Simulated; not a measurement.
# Cd3S2: from a guess to a relaxed structure, part 2 of 2

Where does this trial cell of Cd3S2 go when cell and atoms are let free?

DFT PBE, scalar-relativistic, plane waves, PAW. Earlier steps stand in the parts before.

### Step 4. Full relaxation

The end of the coarse run is made exact in the group found at a tolerance of 0.06 Å and reduced to its primitive cell.

Contents of input.yaml:

```yaml
crystal:
  lattice:
    - [4.3219115549, 0.0, 0.0]
    - [-2.1609557775, 3.7428851995, 0.0]
    - [0.0, 0.0, 9.4407479448]
  atoms:
    - { symbol: Cd, position: [0.0, 0.0, 0.0] }
    - { symbol: Cd, position: [0.3333333333, 0.6666666667, 0.6299639378] }
    - { symbol: Cd, position: [0.6666666667, 0.3333333333, 0.3700360622] }
    - { symbol: S, position: [0.3333333333, 0.6666666667, 0.3315732044] }
    - { symbol: S, position: [0.6666666667, 0.3333333333, 0.6684267956] }
basis:
  ecutwfc: 420
kpoints:
  mp_grid: { grid: [12, 12, 4] }
hamiltonian:
  xc: pbe
scf:
  occupations: { method: gaussian, width: 0.01 }
output:
  forces: true
  stress: true
  eigenvalues: true
  write_density: true
  write_potential: true
  elf: true
  volumetric_format: npy
relax:
  adjacent_minimum: "off"
  f_tol: 0.01
  max_steps: 80
  cell: { stress_tol: 0.05 }
```

Command:

```bash
dft run input.yaml --threads 1 --pin off --max-ram 2560MiB --backend cpu --events-out ev --progress --plain --runs-dir out
```

The log of the run:

```text
Warning: RAYON_NUM_THREADS=1 ignored (pool sized by the plan → 1); use --threads N
Engine: dft, x86_64-unknown-linux-gnu
Pseudopotentials: kind: paw
Pseudopotential: Cd, paw, valence charge 20, recommended cutoff 420 eV (normal), Cd.paw
Pseudopotential: S, paw, valence charge 6, recommended cutoff 420 eV (normal), S.paw
Functional definition: PBE
  parameter kappa = 0.804
  parameter beta = 0.06672455060314922
  exchange = pbe_x(kappa = kappa, mu = beta*pi^2/3)
  correlation = pbe_c(beta = beta)
Crystal: 5 atoms, lattice volume = 152.717 Å³
Basis set: ecut = 420 eV, 2977 PW (Γ), exchange–correlation on 60×60×128 points (8 copies of the dense FFT grid, shifted against one another)
Bands: 44, of which v1, the nominal top of the filled ones, is band 36 counted from 1 (35 counted from 0)
Symmetry: 12 space group operations
Space group: P-3m1 (ITA 164), of the structure as read, at distance tolerance 5.3e-5 Å
k-points: 69 of 576
Non-local potential: Cd, projectors of the file, l = 0: 3, l = 1: 2, l = 2: 2, l = 3: 1
Non-local potential: S, projectors of the file, l = 0: 2, l = 1: 2, l = 2: 2
PAW form: soft (Blöchl's): semilocal exchange-correlation on the pseudo side does not see the compensation charge
PAW one-centre angular grid: Cd, 590 points (default); XC on 64 Gauss nodes
PAW one-centre angular grid: S, 110 points (default); XC on 64 Gauss nodes
Initial density: superposition of atomic densities (neutral atoms: chi_scale 0, normalization atom), corrected by the library's trained network
Initial wavefunctions: pseudopotential atomic-orbital guess
Functional: x = pbe(κ = 0.804, μ = 0.2195149727645171), c = pbe(β = 0.06672455060314922)
SCF iter   1: F=—  HF=-26568.985591 eV  |F-HF|=—  |Δ(HF+E_count)|=         —  Δρ=1.60e-3  dr2=7.18e-3  ethr=1.77e-3  ⟨swp⟩=7.0  Hψ=11809  notcnv=0
preconditioner: auto → Resta (q_TF=auto, 2.407 Å⁻¹)  ε∞=4.6  [insulator: Δε(μ)=0.248 eV  Ē_g=10.999 eV  σ=0.010 eV  W_gap=1.00  n_scr=36 (ndim 8)  ℏωp=20.8 eV  f_vac=0.164  D(μ)=0.00/eV (n_scr^D=0)  ε∞_Penn≈4.6]
SCF iter   2: F=—  HF=-26568.986293 eV  |F-HF|=—  |Δ(HF+E_count)|=   7.02e-4  Δρ=8.83e-4  dr2=2.23e-3  ethr=9.98e-6  ⟨swp⟩=2.1  Hψ=5629  notcnv=0  defer=176
SCF iter   3: F=—  HF=-26568.986240 eV  |F-HF|=—  |Δ(HF+E_count)|=   5.25e-5  Δρ=3.35e-4  dr2=2.93e-4  ethr=3.10e-6  ⟨swp⟩=2.1  Hψ=4789  notcnv=0  defer=176
SCF iter   4: F=—  HF=-26568.986254 eV  |F-HF|=—  |Δ(HF+E_count)|=   1.36e-5  Δρ=1.23e-4  dr2=3.84e-5  ethr=4.07e-7  ⟨swp⟩=2.0  Hψ=3849  notcnv=0  defer=176
SCF iter   5: F=—  HF=-26568.986254 eV  |F-HF|=—  |Δ(HF+E_count)|=   2.00e-7  Δρ=4.70e-5  dr2=3.00e-6  ethr=5.33e-8  ⟨swp⟩=2.0  Hψ=4721  notcnv=0  defer=176
SCF iter   6: F=—  HF=-26568.986255 eV  |F-HF|=—  |Δ(HF+E_count)|=   1.46e-6  Δρ=1.52e-5  dr2=5.97e-7  ethr=4.17e-9  ⟨swp⟩=2.0  Hψ=5206  notcnv=0  defer=176
SCF iter   7: F=-26568.986256 eV  HF=-26568.986256 eV  |F-HF|=6.38e-8  |Δ(HF+E_count)|=   5.20e-7  Δρ=4.85e-6  dr2=9.47e-8  ethr=1.39e-10  ⟨swp⟩=10.5  Hψ=20753  notcnv=0
SCF 1 converged in 7 iterations: F = -26568.986256 eV  dr2 = 9.47e-8
relax step   1: F+E_penalty+E_count = -26568.98625604 eV  Δ(F+E_penalty+E_count) = +0.000e0 eV  max|allowed force component| = 2.391e-2 eV/Å  Δτ_max = 0.0000 Å  P = +0.343 GPa  Ω = 152.717 Å³  (7 SCF iters, dr2 threshold 1.00e-7 eV, accepted)
Crystal: 5 atoms, lattice volume = 153.795 Å³
Basis set: ecut = 420 eV, 3001 PW (Γ), exchange–correlation on 60×60×128 points (8 copies of the dense FFT grid, shifted against one another)
Initial density: handed on by an earlier stage of this run
Initial wavefunctions: those handed on with the density
iter 1 solved again at ethr=3.44e-7 eV; its pass at ethr=3.10e-3 eV (dr2=2.47e-4 eV) is discarded
SCF iter   1: F=—  HF=-26568.987462 eV  |F-HF|=—  |Δ(HF+E_count)|=         —  Δρ=1.85e-4  dr2=9.92e-5  ethr=3.44e-7  ⟨swp⟩=3.0  Hψ=13266  notcnv=0
preconditioner: auto → Resta (q_TF=auto, 2.404 Å⁻¹)  ε∞=4.6  [insulator: Δε(μ)=0.187 eV  Ē_g=10.965 eV  σ=0.010 eV  W_gap=1.00  n_scr=36 (ndim 8)  ℏωp=20.7 eV  f_vac=0.166  D(μ)=0.00/eV (n_scr^D=0)  ε∞_Penn≈4.6]
SCF iter   2: F=—  HF=-26568.987416 eV  |F-HF|=—  |Δ(HF+E_count)|=   4.62e-5  Δρ=8.62e-5  dr2=2.53e-5  ethr=1.38e-7  ⟨swp⟩=2.0  Hψ=3347  notcnv=0
SCF iter   3: F=—  HF=-26568.987413 eV  |F-HF|=—  |Δ(HF+E_count)|=   3.31e-6  Δρ=3.66e-5  dr2=4.91e-6  ethr=3.51e-8  ⟨swp⟩=2.0  Hψ=3353  notcnv=0
SCF iter   4: F=—  HF=-26568.987413 eV  |F-HF|=—  |Δ(HF+E_count)|=   3.73e-7  Δρ=1.80e-5  dr2=7.01e-7  ethr=6.81e-9  ⟨swp⟩=2.0  Hψ=4554  notcnv=0
SCF iter   5: F=-26568.987414 eV  HF=-26568.987414 eV  |F-HF|=9.02e-8  |Δ(HF+E_count)|=   2.16e-7  Δρ=5.42e-6  dr2=5.89e-8  ethr=4.36e-10  ⟨swp⟩=9.2  Hψ=19978  notcnv=0
SCF 2 converged in 5 iterations: F = -26568.987414 eV  dr2 = 5.89e-8
relax step   2: F+E_penalty+E_count = -26568.98741361 eV  Δ(F+E_penalty+E_count) = -1.158e-3 eV  max|allowed force component| = 3.125e-2 eV/Å  Δτ_max = 0.0035 Å  P = +0.061 GPa  Ω = 153.795 Å³  energy of the carried Pulay correction = -2.159e-4 eV  (5 SCF iters, dr2 threshold 3.14e-7 eV, accepted)
Crystal: 5 atoms, lattice volume = 154.495 Å³
Basis set: ecut = 420 eV, 3013 PW (Γ), exchange–correlation on 60×60×128 points (8 copies of the dense FFT grid, shifted against one another)
iter 1 solved again at ethr=3.52e-7 eV; its pass at ethr=3.10e-3 eV (dr2=2.54e-4 eV) is discarded
SCF iter   1: F=—  HF=-26568.988427 eV  |F-HF|=—  |Δ(HF+E_count)|=         —  Δρ=5.24e-4  dr2=2.34e-4  ethr=3.52e-7  ⟨swp⟩=3.0  Hψ=14163  notcnv=0
preconditioner: auto → Resta (q_TF=auto, 2.402 Å⁻¹)  ε∞=4.6  [insulator: Δε(μ)=0.196 eV  Ē_g=10.959 eV  σ=0.010 eV  W_gap=1.00  n_scr=36 (ndim 8)  ℏωp=20.7 eV  f_vac=0.171  D(μ)=0.00/eV (n_scr^D=0)  ε∞_Penn≈4.6]
SCF iter   2: F=—  HF=-26568.988396 eV  |F-HF|=—  |Δ(HF+E_count)|=   3.07e-5  Δρ=2.67e-4  dr2=3.95e-5  ethr=3.26e-7  ⟨swp⟩=2.0  Hψ=3703  notcnv=0
SCF iter   3: F=—  HF=-26568.988376 eV  |F-HF|=—  |Δ(HF+E_count)|=   1.98e-5  Δρ=5.88e-5  dr2=3.62e-6  ethr=5.48e-8  ⟨swp⟩=2.0  Hψ=4297  notcnv=0
SCF iter   4: F=—  HF=-26568.988378 eV  |F-HF|=—  |Δ(HF+E_count)|=   2.24e-6  Δρ=1.86e-5  dr2=6.23e-7  ethr=5.03e-9  ⟨swp⟩=2.0  Hψ=4408  notcnv=0
SCF iter   5: F=—  HF=-26568.988379 eV  |F-HF|=—  |Δ(HF+E_count)|=   2.01e-7  Δρ=6.61e-6  dr2=7.65e-8  ethr=8.65e-10  ⟨swp⟩=2.0  Hψ=5310  notcnv=0
SCF iter   6: F=-26568.988379 eV  HF=-26568.988379 eV  |F-HF|=6.71e-9  |Δ(HF+E_count)|=   7.99e-8  Δρ=1.66e-6  dr2=7.61e-9  ethr=8.48e-11  ⟨swp⟩=7.5  Hψ=16400  notcnv=0
SCF 3 converged in 6 iterations: F = -26568.988379 eV  dr2 = 7.61e-9
relax step   3: F+E_penalty+E_count = -26568.98837878 eV  Δ(F+E_penalty+E_count) = -9.652e-4 eV  max|allowed force component| = 1.973e-2 eV/Å  Δτ_max = 0.0119 Å  P = +0.009 GPa  Ω = 154.495 Å³  energy of the carried Pulay correction = -3.550e-4 eV  (6 SCF iters, dr2 threshold 6.10e-8 eV, accepted)
[... 12 lines left out ...]
relax step   4: F+E_penalty+E_count = -26568.99016198 eV  Δ(F+E_penalty+E_count) = -1.783e-3 eV  max|allowed force component| = 1.930e-2 eV/Å  Δτ_max = 0.0378 Å  P = -0.043 GPa  Ω = 156.725 Å³  energy of the carried Pulay correction = -7.917e-4 eV  (7 SCF iters, dr2 threshold 3.05e-8 eV, accepted)
[... 11 lines left out ...]
relax step   5: F+E_penalty+E_count = -26568.99130224 eV  Δ(F+E_penalty+E_count) = -1.140e-3 eV  max|allowed force component| = 1.269e-2 eV/Å  Δτ_max = 0.0282 Å  P = -0.010 GPa  Ω = 158.573 Å³  energy of the carried Pulay correction = -1.147e-3 eV  (6 SCF iters, dr2 threshold 4.87e-8 eV, accepted)
[... 10 lines left out ...]
relax step   6: F+E_penalty+E_count = -26568.99178751 eV  Δ(F+E_penalty+E_count) = -4.853e-4 eV  max|allowed force component| = 2.588e-3 eV/Å  Δτ_max = 0.0205 Å  P = -0.008 GPa  Ω = 160.292 Å³  energy of the carried Pulay correction = -1.471e-3 eV  (6 SCF iters, dr2 threshold 2.60e-8 eV, accepted)
[... 12 lines left out ...]
relax step   7: F+E_penalty+E_count = -26568.99175083 eV  Δ(F+E_penalty+E_count) = +3.668e-5 eV  max|allowed force component| = 3.764e-4 eV/Å  Δτ_max = 0.0052 Å  P = -0.000 GPa  Ω = 160.713 Å³  energy of the carried Pulay correction = -1.550e-3 eV  (8 SCF iters, accepted)
Basis set: ecut = 420 eV, 3099 PW (Γ), exchange–correlation on 60×60×144 points (8 copies of the dense FFT grid, shifted against one another)
Initial wavefunctions: pseudopotential atomic-orbital guess (no wavefunctions were taken with the density)
iter 1 solved again at ethr=2.23e-7 eV; its pass at ethr=3.10e-3 eV (dr2=1.61e-4 eV) is discarded
SCF iter   1: F=—  HF=-26568.993080 eV  |F-HF|=—  |Δ(HF+E_count)|=         —  Δρ=1.01e-4  dr2=2.88e-6  ethr=2.23e-7  ⟨swp⟩=3.0  Hψ=20313  notcnv=0
preconditioner: auto → Resta (q_TF=auto, 2.387 Å⁻¹)  ε∞=4.4  [insulator: Δε(μ)=0.262 eV  Ē_g=10.937 eV  σ=0.010 eV  W_gap=1.00  n_scr=36 (ndim 8)  ℏωp=20.3 eV  f_vac=0.213  D(μ)=0.00/eV (n_scr^D=0)  ε∞_Penn≈4.4]
SCF iter   2: F=—  HF=-26568.993039 eV  |F-HF|=—  |Δ(HF+E_count)|=   4.08e-5  Δρ=4.73e-5  dr2=7.01e-7  ethr=4.00e-9  ⟨swp⟩=2.0  Hψ=4830  notcnv=0
SCF iter   3: F=—  HF=-26568.993040 eV  |F-HF|=—  |Δ(HF+E_count)|=   1.37e-6  Δρ=1.19e-5  dr2=3.81e-8  ethr=9.73e-10  ⟨swp⟩=2.0  Hψ=4383  notcnv=0
SCF iter   4: F=—  HF=-26568.993040 eV  |F-HF|=—  |Δ(HF+E_count)|=   8.02e-8  Δρ=8.69e-7  dr2=3.51e-10  ethr=5.29e-11  ⟨swp⟩=2.3  Hψ=4810  notcnv=0
SCF iter   5: F=-26568.993040 eV  HF=-26568.993040 eV  |F-HF|=3.64e-12  |Δ(HF+E_count)|=  6.58e-10  Δρ=1.27e-7  dr2=3.03e-11  ethr=1.00e-12  ⟨swp⟩=6.0  Hψ=12847  notcnv=0
SCF 8 converged in 5 iterations: F = -26568.993040 eV  dr2 = 3.03e-11
relax step   8: F+E_penalty+E_count = -26568.99304039 eV  Δ(F+E_penalty+E_count) = -1.290e-3 eV  max|allowed force component| = 2.250e-4 eV/Å  Δτ_max = 0.0000 Å  P = -0.005 GPa  Ω = 160.713 Å³  stress off target by 7.94e-3 GPa  SCF on the basis re-selected at this cell (its energy is not comparable with the rows above)  (5 SCF iters)
basis re-selected at this cell: Δ(F+E_penalty+E_count) = -1.290e-3 eV, ΔP = -0.005 GPa vs the last step (what re-selecting the basis moved, of the pressure what is left beyond the Pulay correction that the steps carried, after the strain that the cell walked since its last selection, with what the two solves' SCF thresholds leave and, on support functions, any second-order correction that the steps lacked; it is no measure of the basis error at this ecutwfc). The dense FFT grid was sized anew with the basis: this SCF ran on 30×30×72 points, the steps before it on 30×30×64, so part of this shift can come from that change (see relax.cell in the input reference). This SCF's stress stands 7.94e-3 GPa from its target on what of the cell is left free (relax.cell.stress_tol is 5.00e-2 GPa) and its largest allowed force component is 2.25e-4 eV/Å (relax.f_tol is 1.00e-2 eV/Å): within both
SCF converged after 5 iterations
Free energy (F): -26568.993040 eV
Harris-Foulkes:  -26568.993040 eV  (|F-HF|=3.64e-12)
Internal energy: -26568.993040 eV  (E = F + TS)
E sigma→0 (E₀):  -26568.993040 eV
Fermi energy:    5.598373 eV
--- Per-component energies (eV) ---
  E_band       = -1677.037280
  E_kinetic    = 1726.510197
  E_local      = -13578.657713  (includes V_loc(G=0)·N_el)
  E_nonlocal   = 156.584147
  E_hartree    = 6243.479604
  E_xc         = -721.923024
  E_vxc        = -836.075832  (∫ρ·V_xc dr)
  E_paw        = -13451.234811  (= ΣΔE_a)
  E_vpaw       = -1632.357586  (= ΣTr[D̂ρ^β])
  E_aug_tail   = 0.000043  (compensation charges beyond the density's cutoff)
  E_ewald      = -6943.751484
  E_smearing   = -0.000000  (= −TS)
  E_closure    = -0.000000  (closes the sum)
  Σ components = -26568.993040   (vs F -26568.993040, Δ=0.00e0)
--- Forces (eV/Å), atoms counted from 1 ---
  atom   1  Cd     0.00000000     0.00000000     0.00000000
  atom   2  Cd    -0.00000000    -0.00000000     0.00022500
  atom   3  Cd     0.00000000     0.00000000    -0.00022500
  atom   4  S     -0.00000000     0.00000000    -0.00001474
  atom   5  S      0.00000000     0.00000000     0.00001474
  max |Σ_I F_I| component: 3.70e-17 eV/Å
--- Stress (GPa, compression-positive) ---
       -0.004190       0.000000       0.000000
        0.000000      -0.004190      -0.000000
        0.000000       0.000000      -0.007936
  P = ⅓ Tr σ = -0.0054 GPa (-0.054 kbar)
--- Band table (eV; the first three rows and the last of 69) ---
  k-point 0: bands = ["-96.9377", "-96.9374", "-95.5825", "-58.0215", "-58.0187", "-58.0052", "-58.0052", "-58.0039", "-58.0039", "-56.6463", "-56.6388", "-56.6388", "-7.5890", "-7.3125", "-3.3504", "-3.3504", "-3.2872", "-3.2872", "-2.9442", "-2.9442", "-2.8034", "-2.7007", "-2.7007", "-2.6164", "-1.4889", "-1.4649", "-1.4649", "-1.4316", "-1.4316", "1.2748", "3.4646", "3.7483", "3.7483", "3.7538", "4.2053", "4.2053", "6.3540", "6.4640", "8.7778", "10.6070", "10.6070", "10.9205", "10.9205", "11.1983"]
  k-point 1: bands = ["-96.9377", "-96.9374", "-95.5825", "-58.0215", "-58.0187", "-58.0052", "-58.0052", "-58.0039", "-58.0039", "-56.6463", "-56.6388", "-56.6388", "-7.5887", "-7.3129", "-3.3504", "-3.3504", "-3.2872", "-3.2872", "-2.9442", "-2.9442", "-2.8031", "-2.7008", "-2.7008", "-2.6188", "-1.4881", "-1.4649", "-1.4649", "-1.4316", "-1.4316", "1.3200", "3.0906", "3.7479", "3.7479", "4.2058", "4.2058", "4.2255", "6.0851", "6.4034", "9.2160", "10.6211", "10.6211", "10.8827", "10.8827", "11.1976"]
  k-point 2: bands = ["-96.9377", "-96.9374", "-95.5825", "-58.0215", "-58.0187", "-58.0052", "-58.0052", "-58.0039", "-58.0039", "-56.6463", "-56.6388", "-56.6388", "-7.5883", "-7.3134", "-3.3505", "-3.3505", "-3.2872", "-3.2872", "-2.9442", "-2.9442", "-2.8028", "-2.7009", "-2.7009", "-2.6212", "-1.4874", "-1.4649", "-1.4649", "-1.4316", "-1.4316", "1.3704", "2.8867", "3.7476", "3.7476", "4.2063", "4.2063", "4.5916", "5.7295", "6.4005", "9.7031", "10.6398", "10.6398", "10.8414", "10.8414", "11.2228"]
  k-point 68: bands = ["-96.9375", "-96.9375", "-95.5825", "-58.0202", "-58.0202", "-58.0056", "-58.0046", "-58.0046", "-58.0038", "-56.6463", "-56.6390", "-56.6390", "-7.1404", "-7.1404", "-3.0756", "-3.0458", "-3.0458", "-3.0370", "-3.0054", "-2.9282", "-2.9282", "-2.7480", "-2.4177", "-2.4177", "-1.4612", "-1.4612", "-1.4404", "-1.4327", "-1.4327", "0.7319", "0.7319", "1.4200", "2.3812", "3.5754", "3.5754", "5.4670", "8.1489", "8.1489", "9.3965", "9.3965", "9.6059", "10.7863", "10.7863", "10.8051"]
--- Relaxed structure (7 steps of the walk, 7 accepted, 1 SCFs on fresh bases) ---
  F+E_penalty+E_count = -26568.99304039 eV   max|allowed force component| = 2.250e-4 eV/Å   (the final SCF, on the basis selected at the relaxed cell)
  cell:  # Å, volume = 160.7128 Å³
    - [4.323077920297186, 2.88753051021112e-11, -7.210446240521734e-18]
    - [-2.1615389601735995, 3.743895301502524, 7.210446240577338e-18]
    - [-1.5750439281653868e-17, 9.093520359117687e-18, 9.929643044718004]
  atoms:
    - { symbol: Cd, position: [-4.534158718184387e-35, 5.565797806140566e-34, 1.5618624320888206e-19] }
    - { symbol: Cd, position: [0.3333333333333333, 0.6666666666666667, 0.621802766222993] }
    - { symbol: Cd, position: [0.6666666666666665, 0.3333333333333334, 0.37819723377700715] }
    - { symbol: S, position: [0.3333333333333333, 0.6666666666666667, 0.3378801424818361] }
    - { symbol: S, position: [0.6666666666666665, 0.3333333333333334, 0.6621198575181637] }
```

It took 2.2 min on 1 thread of Intel Xeon Platinum 8488C (Sapphire Rapids), shared host; peak memory 0.66 GiB.

The steps of the relaxation:

| step | energy from step 1 (eV/cell) | largest force component (eV/Å) | pressure (GPa) | volume (Å³) |
| --- | --- | --- | --- | --- |
| 1 | 0.0000 | 0.0239 | 0.34 | 152.72 |
| 2 | -0.0012 | 0.0312 | 0.06 | 153.80 |
| 3 | -0.0021 | 0.0197 | 0.01 | 154.50 |
| 4 | -0.0039 | 0.0193 | -0.04 | 156.72 |
| 5 | -0.0050 | 0.0127 | -0.01 | 158.57 |
| 6 | -0.0055 | 0.0026 | -0.01 | 160.29 |
| 7 | -0.0055 | 0.0004 | 0.00 | 160.71 |
| 8 | -0.0068 | 0.0002 | -0.01 | 160.71 |

Step 1 is the start. Step 8 repeats the geometry before it on a plane-wave basis chosen anew for that cell, so its energy need not be comparable with the rows above.

|  | before | after | change |
| --- | --- | --- | --- |
| a (Å) | 4.322 | 4.323 | 0.0 % |
| b (Å) | 4.322 | 4.323 | 0.0 % |
| c (Å) | 9.441 | 9.930 | +5.2 % |
| volume (Å³/atom) | 30.54 | 32.14 | +5.2 % |
| shortest distance (Å) | 2.522 | 2.528 | +0.2 % |
| space group (0.01 Å) | P-3m1 | P-3m1 | same |

Forces and stress were held to the start's 12 operations: a distortion of lower symmetry was not tested.

Density in a lattice plane of the grid's cell (edges 4.32 and 9.93 Å, at 0.333 of the third edge), which holds Cd and S.

Ten even steps from ' ' (0.01 e/Å³) to '@' (18.73 e/Å³):
```
                    
                    
                    
                    
                    
                    
                    
                    
                    
                    
            ....    
          ..##@@--  
          ..**%%::  
                    
                    
                    
                    
                    
                    
                    
```
Columns run along the first of these edges and rows up along the second, over one cell in 10 and 20 even steps from the bottom left corner. Atoms in the plane (fractional): Cd at (0.67, 0.38), S at (0.67, 0.66).

ELF in the same plane.

Values, 12 rows by 6 columns:
```
0.25 0.29 0.25 0.06 0.02 0.07
0.03 0.05 0.03 0.11 0.29 0.12
0.24 0.06 0.25 0.82 0.90 0.81
0.33 0.14 0.35 0.83 0.03 0.82
0.19 0.16 0.21 0.78 0.85 0.77
0.08 0.08 0.08 0.13 0.12 0.13
0.19 0.42 0.21 0.36 0.67 0.36
0.33 0.62 0.34 0.33 0.62 0.33
0.24 0.41 0.25 0.12 0.18 0.12
0.03 0.04 0.03 0.02 0.02 0.02
0.25 0.27 0.25 0.09 0.02 0.09
0.27 0.25 0.27 0.14 0.04 0.14
```
Columns run along the first of these edges and rows up along the second, over one cell in 6 and 12 even steps from the bottom left corner. Atoms in the plane (fractional): Cd at (0.67, 0.38), S at (0.67, 0.66).

Both are smooth fields of the valence electrons: close to the nuclei they are not physical.

Outside the cores ELF peaks at 0.90 beside S, off the lines to its neighbours, 0.8 Å from S; 0.86 in the shell around S, 0.8 Å from S.

### Step 5. Summary of results

What follows sums up all 2 parts. Changes of volume or cell count from the first structure of part 1.

| quantity | value |
| --- | --- |
| symmetry at the end (tolerance 0.02 Å) | space group P-3m1 (No. 164) |
| conventional cell | a = 4.323 Å, b = 4.323 Å, c = 9.930 Å, α = 90.00°, β = 90.00°, γ = 120.00° |
| volume | 32.14 Å³/atom |
| energy over the elements | -0.30 eV/atom |
| gap on the mesh | 0.26 eV |

**Reading.** The space group P-3m1 (No. 164) is kept, and the volume per atom grows by 47.6 % from the first guess. A negative formation energy is needed for stability but isn't enough; other structures and compounds were not set against it here. No finished test with a distortion of lower symmetry is shown, so the end may be a saddle point. Layers here are held mostly by dispersion, which this level lacks, so their spacing and the stiffness across them are unreliable there.
